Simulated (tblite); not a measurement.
# C3H7FSi (SMILES C/C=C\[SiH2]F): GFN2-xTB

Aim: the electronic atomisation energy of C3H7FSi at GFN2-xTB, from 5 runs. 

The calculation is run with tblite 0.8.0.

19 further runs of the same task are left out: 19 set aside as unsound or not needed.

## Step 1: The structure to begin with

C3H7FSi has 12 atoms, charge 0, and is taken as a singlet. As SMILES, `C/C=C\[SiH2]F`. The shape was relaxed beforehand at GFN2-xTB. This is one conformer, not always the lowest.

Bond lengths: C1–C2 1.489 Å, C2–C3 1.329 Å, C3–Si4 1.877 Å, Si4–F5 1.617 Å, C1–H6 1.090 Å, C1–H7 1.090 Å, C1–H8 1.086 Å, C2–H9 1.086 Å, C3–H10 1.084 Å, Si4–H11 1.458 Å, Si4–H12 1.456 Å. Some angles: C1–C2–C3 125.8°, C2–C3–Si4 127.0°, C3–Si4–F5 110.0°, C1–C2–H9 114.3°, C3–C2–H9 119.8°, C2–C1–H6 109.9°, C2–C1–H7 109.9°, C2–C1–H8 111.6°, C2–C3–H10 117.2°, Si4–C3–H10 115.8°.

## Step 2: The harmonic vibrations at GFN2-xTB

Input file input.xyz:

```xyz
12

C     -1.000567     0.414233     1.246174
C      0.474157     0.339492     1.056418
C      1.096952    -0.051138    -0.050692
Si     0.302971    -0.609773    -1.657588
F     -0.798442     0.473059    -2.134857
H     -1.290948     1.435342     1.493576
H     -1.300505    -0.221471     2.079754
H     -1.534358     0.104051     0.353005
H      1.052910     0.644612     1.923020
H      2.180415    -0.059510    -0.032178
H     -0.460513    -1.846501    -1.537368
H      1.277927    -0.622397    -2.739253
```

Input file run.py:

```python
import json
import numpy as np
from tblite.interface import Calculator
from tblite.interface import symbols_to_numbers
from ase.data import atomic_masses

symbols = list(map(str, np.loadtxt("input.xyz", skiprows=2, usecols=0, dtype=str, ndmin=1)))
numbers = np.array(symbols_to_numbers(symbols))
positions = np.loadtxt("input.xyz", skiprows=2, usecols=(1, 2, 3), ndmin=2) / 0.529177210903

calculator = Calculator("GFN2-xTB", numbers, positions, charge=0, uhf=0)
calculator.set("verbosity", 0)
calculator.set("accuracy", 0.01)
result = calculator.singlepoint()
h = 0.005  # bohr
n = positions.size
H, D = np.zeros((n, n)), np.zeros((n, 3))
for a in range(n):
    g, d = [], []
    for sign in (1, -1):
        x = positions.ravel().copy()
        x[a] += sign * h
        calculator.update(x.reshape(-1, 3))
        y = calculator.singlepoint()
        g.append(y.get('gradient').ravel())
        d.append(y.get('dipole'))
    H[a], D[a] = (g[0] - g[1]) / (2 * h), (d[0] - d[1]) / (2 * h)
mass = np.repeat(atomic_masses[numbers], 3)
H = (H + H.T) / 2 / np.sqrt(np.outer(mass, mass))
# project out translations and rotations
com = positions - atomic_masses[numbers] @ positions / atomic_masses[numbers].sum()
T = [np.tile(v, len(numbers)) for v in np.eye(3)] + [np.cross(com, v).ravel() for v in np.eye(3)]
U, sv, _ = np.linalg.svd((np.array(T) * np.sqrt(mass)).T)
Q = U[:, (sv > 1e-3 * sv.max()).sum():]
w, V = np.linalg.eigh(Q.T @ H @ Q)
freq = np.sign(w) * np.sqrt(np.abs(w)) * 5140.487
inten = (((Q @ V).T / np.sqrt(mass)) @ D) ** 2
inten = inten.sum(axis=1) * 974.88
print(f"E = {result.get('energy'):.8f} Eh, max gradient {np.abs(result.get('gradient')).max():.2e} Eh/bohr")
print("mode   frequency/cm^-1   IR/(km/mol)")
for i, (v, s) in enumerate(zip(freq, inten), 1):
    print(f"{i:4d} {v:14.2f} {s:14.3f}")
zpe = freq[freq > 0].sum() / 2 / 219474.63
print(f"imaginary modes: {(freq < -10).sum()}, zero-point energy {zpe:.6f} Eh = {zpe * 2625.4996:.4f} kJ/mol")
out = {k: np.asarray(result.get(k)).tolist() for k in ("energy", "gradient", "charges", "dipole", "orbital-energies", "orbital-occupations")}
out.update(symbols=symbols, positions=(positions * 0.529177210903).tolist(), frequencies=freq.tolist(), intensities=inten.tolist(), zpe=zpe)
json.dump(out, open("results.json", "w"))
```

Run with:

```
python run.py
```

Output:

```text
E = -16.48411777 Eh, max gradient 2.89e-05 Eh/bohr
mode   frequency/cm^-1   IR/(km/mol)
   1          47.79          2.150
   2         116.02          1.312
   3         147.43          5.024
   4         216.47          5.567
   5         327.74          7.001
   6         478.46         52.765
   7         555.46         99.795
   8         590.03         13.763
   9         681.20         44.902
  10         722.75         91.174
  11         750.43         45.120
  12         777.71        304.115
  13         821.14        301.400
  14         948.95          0.188
  15         981.18          7.973
  16        1035.42          1.157
  17        1076.08         12.986
  18        1246.65          0.743
  19        1347.37          0.760
  20        1402.43         11.220
  21        1468.13          4.978
  22        1476.16         13.109
  23        1682.85         95.850
  24        2293.20        367.991
  25        2322.67        208.396
  26        2993.63         23.960
  27        3006.05         23.426
  28        3010.90         46.979
  29        3035.61         52.508
  30        3062.10         36.931
imaginary modes: 0, zero-point energy 0.087987 Eh = 231.0110 kJ/mol
```

Wall time 0.69 s (1 thread of Intel Xeon at 2.70GHz, shared host).

## Step 3: The C atom: a single-point energy at GFN2-xTB

Input file calc.py:

```python
import json
import numpy as np
from tblite.interface import Calculator
from tblite.interface import symbols_to_numbers

geometry = """
C      0.000000     0.000000     0.000000
"""
lines = [l.split() for l in geometry.strip().splitlines()]
symbols = [l[0] for l in lines]
numbers = np.array(symbols_to_numbers(symbols))
positions = np.array([l[1:4] for l in lines], float) / 0.529177210903

xtb = Calculator("GFN2-xTB", numbers, positions, charge=0, uhf=2)
xtb.set("accuracy", 0.1)
xtb.add("spin-polarization", 1.0)
result = xtb.singlepoint()

print(f"E(total): {result.get('energy') * 27.211386:.8f} eV")
eps = np.atleast_2d(result.get("orbital-energies")) * 27.211386
occ = np.atleast_2d(result.get("orbital-occupations"))
filled = occ.sum(axis=0) if eps.shape[0] == 1 else occ[0]
homo = np.nonzero(filled > 0.5)[0].max()
print("  MO   occupation   energy/eV")
for i in range(max(0, homo - 4), min(eps.shape[1], homo + 5)):
    print(f"{i + 1:4d} {filled[i]:10.4f} {eps[0, i]:12.4f}")
mu = result.get("dipole") * 2.541746
print(f"dipole: {np.linalg.norm(mu):.4f} D, components " + " ".join(f"{c:.4f}" for c in mu))
q = result.get("charges")
print("Charges:", " ".join(f"{s}{i + 1}={c:+.4f}" for i, (s, c) in enumerate(zip(symbols, q))))
out = {k: np.asarray(result.get(k)).tolist() for k in ("energy", "gradient", "charges", "dipole", "orbital-energies", "orbital-occupations")}
out.update(symbols=symbols, positions=(positions * 0.529177210903).tolist())
json.dump(out, open("results.json", "w"))
```

Run the same way, it converges to -1.83865 Eh (log not shown).

## Step 4: The F atom: the energy at GFN2-xTB

Input file job.py:

```python
# GFN2-xTB single point with ASE
import json
import numpy as np
from ase import Atoms
from ase.units import Bohr
from tblite.ase import TBLite
from ase.units import kcal, mol as mol_
from ase.units import Debye

mol = Atoms(["F"], positions=Bohr * np.array([
    [0.000000, 0.000000, 0.000000],
]))
start = mol.get_positions()

mol.calc = TBLite(
    method="GFN2-xTB",
    charge=0,
    multiplicity=2,
    accuracy=0.1,
    spin_polarization=1.0,
    verbosity=0,
)
print(f"E: {mol.get_potential_energy() / (kcal / mol_):.6f} kcal/mol")
print(f"Dipole: {np.linalg.norm(mol.get_dipole_moment()) / Debye:.4f} D")
print("Charges:", np.round(mol.get_charges(), 4))
json.dump(dict(energy=mol.get_potential_energy(), forces=mol.get_forces().tolist(), dipole=mol.get_dipole_moment().tolist(), charges=mol.get_charges().tolist(),
               symbols=mol.get_chemical_symbols(), start=start.tolist(), final=mol.positions.tolist()), open("results.json", "w"))
```

Run the same way, it converges to -4.63430 Eh (log not shown).

## Step 5: The H atom: a single-point energy at GFN2-xTB

Input file calc.py:

```python
# GFN2-xTB single point
import json
import numpy as np
from tblite.interface import Calculator
from tblite.interface import symbols_to_numbers

geometry = """
H      0.000000     0.000000     0.000000
"""
lines = [l.split() for l in geometry.strip().splitlines()]
symbols = [l[0] for l in lines]
numbers = np.array(symbols_to_numbers(symbols))
positions = np.array([l[1:4] for l in lines], float) / 0.5291772

calculator = Calculator("GFN2-xTB", numbers, positions, charge=0, uhf=1)
calculator.set("verbosity", 0)
calculator.set("accuracy", 0.1)
calculator.add("spin-polarization", 1.0)
sp = calculator.singlepoint()

print(f"total energy: {sp.get('energy') * 2625.4996:.8f} kJ/mol")
eps = np.atleast_2d(sp.get("orbital-energies")) * 27.211386
occ = np.atleast_2d(sp.get("orbital-occupations"))
filled = occ.sum(axis=0) if eps.shape[0] == 1 else occ[0]
homo = np.nonzero(filled > 0.5)[0].max()
print("  MO   occupation   energy/eV")
for i in range(max(0, homo - 4), min(eps.shape[1], homo + 5)):
    print(f"{i + 1:4d} {filled[i]:10.4f} {eps[0, i]:12.4f}")
mu = sp.get("dipole") * 2.541746
print(f"dipole: {np.linalg.norm(mu):.4f} D, components " + " ".join(f"{c:.4f}" for c in mu))
q = sp.get("charges")
print("Charges:", " ".join(f"{s}{i + 1}={c:+.4f}" for i, (s, c) in enumerate(zip(symbols, q))))
out = {k: np.asarray(sp.get(k)).tolist() for k in ("energy", "gradient", "charges", "dipole", "orbital-energies", "orbital-occupations")}
out.update(symbols=symbols, positions=(positions * 0.529177210903).tolist())
json.dump(out, open("results.json", "w"))
```

Run the same way, it converges to -0.42930 Eh (log not shown).

## Step 6: The Si atom: the energy at GFN2-xTB

Input file molecule.xyz:

```xyz
1
start geometry
Si     0.000000     0.000000     0.000000
```

Input file xtb_job.py:

```python
# GFN2-xTB single point
import json
import numpy as np
from tblite.interface import Calculator
from tblite.interface import symbols_to_numbers

symbols = list(map(str, np.loadtxt("molecule.xyz", skiprows=2, usecols=0, dtype=str, ndmin=1)))
numbers = np.array(symbols_to_numbers(symbols))
positions = np.loadtxt("molecule.xyz", skiprows=2, usecols=(1, 2, 3), ndmin=2) / 0.529177210903

calc = Calculator("GFN2-xTB", numbers, positions, charge=0, uhf=2)
calc.set("accuracy", 0.1)
calc.add("spin-polarization", 1.0)
wfn = calc.singlepoint()

print(f"E(total): {wfn.get('energy'):.8f} Eh")
eps = np.atleast_2d(wfn.get("orbital-energies")) * 27.211386
occ = np.atleast_2d(wfn.get("orbital-occupations"))
filled = occ.sum(axis=0) if eps.shape[0] == 1 else occ[0]
homo = np.nonzero(filled > 0.5)[0].max()
print(f"HOMO {eps[0, homo]:.4f} eV")
if homo + 1 < eps.shape[1]:
    print(f"LUMO {eps[0, homo + 1]:.4f} eV, gap {eps[0, homo + 1] - eps[0, homo]:.4f} eV")
mu = wfn.get("dipole") * 2.541746
print(f"Dipole moment: {np.linalg.norm(mu):.4f} D, components " + " ".join(f"{c:.4f}" for c in mu))
q = wfn.get("charges")
print("Charges:", " ".join(f"{s}{i + 1}={c:+.4f}" for i, (s, c) in enumerate(zip(symbols, q))))
out = {k: np.asarray(wfn.get(k)).tolist() for k in ("energy", "gradient", "charges", "dipole", "orbital-energies", "orbital-occupations")}
out.update(symbols=symbols, positions=(positions * 0.529177210903).tolist())
json.dump(out, open("results.json", "w"))
```

Run with:

```
python xtb_job.py
```

Output:

```text
------------------------------------------------------------
  cycle        total energy    energy error   density error
------------------------------------------------------------
      1     -1.598359938455  -1.5983599E+00   4.3301270E-01
      2     -1.598359938455   0.0000000E+00   2.5980762E-01
      3     -1.598359938455   0.0000000E+00   1.5586899E-05
      4     -1.598359938455   0.0000000E+00   5.4515992E-14
------------------------------------------------------------

 total:                                   0.001 sec
E(total): -1.59835994 Eh
HOMO -5.6229 eV
LUMO 0.2761 eV, gap 5.8991 eV
Dipole moment: 0.0000 D, components 0.0000 0.0000 0.0000
Charges: Si1=+0.0000
```

Run time: 0.18 s. Hardware: 1 thread of Intel Xeon at 2.70GHz, shared host.

## Step 7: Results

Level: GFN2-xTB.

| quantity | value |
| --- | --- |
| molecule: total energy | -16.48412 Eh |
| molecule: dipole moment | 1.88 D |
| molecule: HOMO energy | -10.90 eV |
| molecule: LUMO energy | -6.36 eV |
| molecule: HOMO–LUMO gap | 4.54 eV |
| molecule: largest force on an atom | 0.002 eV/Å |
| molecule: lowest harmonic wavenumber | 48 cm⁻¹ |
| molecule: highest harmonic wavenumber | 3062 cm⁻¹ |
| molecule: zero-point energy | 231.0 kJ/mol |
| C atom: total energy | -1.83865 Eh |
| C atom: dipole moment | 0.00 D |
| C atom: HOMO energy (as the program lists it) | -14.11 eV |
| C atom: largest force on an atom | 0.000 eV/Å |
| F atom: total energy | -4.63430 Eh |
| F atom: dipole moment | 0.00 D |
| F atom: largest force on an atom | 0.000 eV/Å |
| H atom: total energy | -0.42930 Eh |
| H atom: dipole moment | 0.00 D |
| H atom: HOMO energy (as the program lists it) | -12.66 eV |
| H atom: largest force on an atom | 0.000 eV/Å |
| Si atom: total energy | -1.59836 Eh |
| Si atom: dipole moment | 0.00 D |
| Si atom: HOMO energy (as the program lists it) | -5.62 eV |
| Si atom: LUMO energy (as the program lists it) | 0.28 eV |
| Si atom: largest force on an atom | 0.000 eV/Å |
| electronic atomisation energy | 47.088 eV |

In words: Taking the molecule apart into free atoms costs 47.09 eV (4543 kJ/mol), before zero-point energy and without spin-orbit coupling. Tight-binding and semi-empirical models aren't fitted to free atoms, so this value can be far from the true one. All 30 modes (molecule) are real, so the shape is a minimum at this level.
